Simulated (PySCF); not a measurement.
# C₅H₆O₂: runs on many settings, part 2 of 2

PySCF 2.14.0. Atoms count from 0. Earlier steps stand in the parts before.

## (6) Indirect couplings: PBE0/aug-cc-pVDZ

The job: settings as JSON, then the geometry in Å.

```
{"job": {"kind": "j", "xc": "PBE0", "basis": "aug-cc-pVDZ"}, "charge": 0, "multiplicity": 1}
C      0.177699    -0.940988    -2.010328
C     -0.700571    -0.666717    -1.053630
C     -0.410005     0.129747     0.132111
C     -1.309470     0.391152     1.078098
O      0.895614     0.629272     0.152804
C      1.565988     0.816706     1.277129
O      1.220292     0.597424     2.398151
H     -0.089792    -1.536251    -2.865757
H      1.190094    -0.576907    -1.968268
H     -1.715037    -1.034631    -1.108336
H     -1.085007     0.982137     1.946265
H     -2.304826    -0.005934     0.998438
H      2.560632     1.215476     1.005595
```

With the program's defaults for keys left out, this is: PBE0/aug-cc-pVDZ indirect spin-spin coupling, non-relativistic, gas phase.

The program printed:

```text
coarse grid: 11328 points
cycle   1  E = -344.0413682354  dE =  1.236e+00  |g| = 8.405e-01  |ddm| = 1.285e+01
cycle   2  E = -343.6874829475  dE =  3.539e-01  |g| = 1.589e+00  |ddm| = 3.835e+00
cycle   3  E = -344.1705671392  dE = -4.831e-01  |g| = 2.742e-01  |ddm| = 2.200e+00
cycle   4  E = -344.1846387831  dE = -1.407e-02  |g| = 8.185e-02  |ddm| = 5.061e-01
cycle   5  E = -344.1857102881  dE = -1.072e-03  |g| = 2.619e-02  |ddm| = 1.382e-01
cycle   6  E = -344.1858575381  dE = -1.472e-04  |g| = 7.645e-03  |ddm| = 9.201e-02
cycle   7  E = -344.1858718351  dE = -1.430e-05  |g| = 2.546e-03  |ddm| = 2.080e-02
cycle   8  E = -344.1858734808  dE = -1.646e-06  |g| = 5.074e-04  |ddm| = 6.952e-03
final grid: 110688 points
cycle   9  E = -344.1933364036  dE = -2.449e-05  |g| = 1.031e-02  |ddm| = 2.653e-01
cycle  10  E = -344.1933144574  dE =  2.195e-05  |g| = 1.504e-02  |ddm| = 6.561e-02
cycle  11  E = -344.1933581727  dE = -4.372e-05  |g| = 2.336e-03  |ddm| = 2.593e-02
cycle  12  E = -344.1933592398  dE = -1.067e-06  |g| = 5.146e-04  |ddm| = 4.764e-03
cycle  13  E = -344.1933592883  dE = -4.850e-08  |g| = 1.168e-04  |ddm| = 9.826e-04
cycle  14  E = -344.1933592908  dE = -2.566e-09  |g| = 4.874e-05  |ddm| = 4.310e-04
cycle  15  E = -344.1933592914  dE = -5.820e-10  |g| = 1.462e-05  |ddm| = 1.555e-04
converged SCF energy = -344.1933592914

Indirect spin-spin couplings (Hz)
  i      j    bonds     total        FC       PSO       DSO        SD
  0 C    1 C    1    137.186   145.554    -8.533     0.165         -
  0 C    2 C    2     -7.874    -7.915     0.055    -0.014         -
  0 C    3 C    3      9.293     8.812     0.577    -0.096         -
  0 C    4 O    3     -1.921    -1.964     0.067    -0.024         -
  0 C    5 C    4     -0.522    -0.488     0.013    -0.048         -
  0 C    7 H    1    158.836   158.132     0.092     0.611         -
  0 C    8 H    1    161.680   161.000    -0.016     0.696         -
  0 C    9 H    2     -4.381    -2.634    -1.222    -0.525         -
  0 C   10 H    4     -1.252    -1.202     0.330    -0.379         -
  0 C   11 H    4     -1.793    -1.802     0.307    -0.298         -
  1 C    2 C    1    137.274   139.519    -2.539     0.294         -
  1 C    3 C    2     -5.196    -5.187     0.014    -0.023         -
  1 C    4 O    2     -8.077    -8.308     0.250    -0.019         -
  1 C    5 C    3      2.210     2.176     0.108    -0.075         -
  1 C    7 H    2     -3.078    -1.310    -1.276    -0.493         -
  1 C    8 H    2     -5.804    -3.952    -1.409    -0.443         -
  1 C    9 H    1    162.303   161.372    -0.001     0.931         -
  1 C   10 H    3     10.069    10.288     0.234    -0.454         -
  1 C   11 H    3      4.428     4.460    -0.105     0.073         -
  1 C   12 H    4      0.562     0.675     0.210    -0.324         -
  2 C    3 C    1    136.194   143.969    -8.017     0.242         -
  2 C    4 O    1      8.415     7.134     1.460    -0.180         -
  2 C    5 C    2     -3.666    -3.418    -0.224    -0.024         -
  2 C    6 O    3     -0.147    -0.327     0.178     0.002         -
  2 C    7 H    3     11.400    11.588     0.225    -0.413         -
  2 C    8 H    3      6.321     6.363    -0.091     0.050         -
  2 C    9 H    2      8.160     8.656    -0.433    -0.063         -
  2 C   10 H    2     -7.773    -6.235    -1.241    -0.296         -
  2 C   11 H    2      2.226     3.888    -1.375    -0.287         -
  2 C   12 H    3      7.175     7.471     0.267    -0.563         -
  3 C    4 O    2      1.190    -0.034     1.207     0.017         -
  3 C    5 C    3      1.703     1.893    -0.179    -0.012         -
  3 C    6 O    4     -1.675    -1.384    -0.274    -0.017         -
  3 C    7 H    4     -2.576    -2.586     0.353    -0.344         -
  3 C    8 H    4     -2.878    -2.860     0.326    -0.344         -
  3 C    9 H    3      2.535     2.713    -0.206     0.028         -
  3 C   10 H    1    167.080   166.306    -0.014     0.787         -
  3 C   11 H    1    164.457   163.602     0.124     0.731         -
  3 C   12 H    4     -0.493    -0.231     0.183    -0.445         -
  4 O    5 C    1     19.249    13.747     5.676    -0.173         -
  4 O    7 H    4     -0.157    -0.182    -0.127     0.153         -
  4 O    8 H    4     -0.152    -0.024     0.145    -0.273         -
  4 O    9 H    3     -5.082    -5.314    -0.005     0.237         -
  4 O   10 H    3     -0.431    -0.669     0.226     0.011         -
  4 O   11 H    3     -2.426    -2.936     0.238     0.271         -
  4 O   12 H    2    -34.335   -34.998     0.605     0.058         -
  5 C    6 O    1      9.493    -2.153    11.744    -0.099         -
  5 C    8 H    5      0.180     0.179     0.020    -0.018         -
  5 C    9 H    4      0.331     0.465     0.240    -0.374         -
  5 C   10 H    4     -0.853    -0.718    -0.263     0.129         -
  5 C   11 H    4     -0.919    -0.682     0.163    -0.400         -
  5 C   12 H    1    217.411   216.760    -0.644     1.295         -
  6 O   10 H    5     -0.244    -0.337     0.345    -0.252         -
  6 O   11 H    5     -0.192    -0.207    -0.122     0.138         -
  6 O   12 H    2     -6.095    -7.883     1.392     0.396         -
  7 H    8 H    2     -2.670    -1.872     2.628    -3.427         -
  7 H    9 H    3      8.251     8.628     0.284    -0.661         -
  7 H   10 H    5      1.451     1.838     0.986    -1.373         -
  7 H   11 H    5      1.102     1.321     0.683    -0.902         -
  7 H   12 H    6     -0.363    -0.103     0.672    -0.933         -
  8 H    9 H    3     12.330    13.823     1.721    -3.214         -
  8 H   10 H    5      0.916     1.246     0.902    -1.232         -
  8 H   11 H    5      0.779     1.145     0.966    -1.332         -
  9 H   10 H    4     -0.993    -0.444     1.058    -1.606         -
  9 H   12 H    5      0.217     0.653     1.076    -1.512         -
 10 H   11 H    2     -4.996    -4.277     2.508    -3.227         -
 10 H   12 H    5      0.369     0.814     0.971    -1.417         -
 11 H   12 H    5      0.495     1.064     1.234    -1.803         -
```

Wall time 33 s (1 thread of Arm Neoverse V1, shared host); peak memory 0.82 GiB.

The basis is not made for couplings: without tight functions at the nuclei these values are rough.

In short: J(C5,H12) 217.4 Hz, J(C3,H10) 167.1 Hz, J(C3,H11) 164.5 Hz.

## (7) Run by run: spin-spin couplings

Couplings (Hz), with basis size and wall time:

```
             run  C5–H12  C3–H10  C3–H11  C1–H9  C0–H8  C0–H7  C2–C3  functions  time
      PBE0/pcJ-1   220.0   164.8   159.1  157.9  157.7  158.6   86.7        249  42 s
PBE0/aug-cc-pVDZ   217.4   167.1   164.5  162.3  161.7  158.8  136.2        215  33 s
```

## (8) Summary of results

The summary covers parts 1 to 2.

| quantity | value |
| --- | --- |
| largest coupling of the table (PBE0/pcJ-1) | 1J(C,H) C5–H12, 220.0 Hz |
| lowest singlet (PBE0/cc-pVDZ) | 5.45 eV (228 nm), f = 0.223 |
| range of J(C5,H12), mean over like pairs | 217.4 to 220.0 Hz |
| property runs in this session | 5, of which 1 failed and 1 gave unsound results |

What this shows: Single values in the summary come from the first sound run of each kind (PBE0/pcJ-1; PBE0/cc-pVDZ), which need not be the best level. In the run at PBE0/pcJ-1, the largest coupling of the table is C5–H12, 220.0 Hz, of which the Fermi-contact term gives 219.5 Hz. Couplings across rotatable bonds belong to this one conformer; where others are populated, the observed values are averages. The first singlet state (HOMO→LUMO 0.59, HOMO−1→LUMO 0.18) lies at 5.45 eV and is bright. The coupling C5–H12, as a mean over pairs of its kind, runs from 217.4 Hz (PBE0/aug-cc-pVDZ) to 220.0 Hz (PBE0/pcJ-1). Couplings from bases without tight functions are rough.
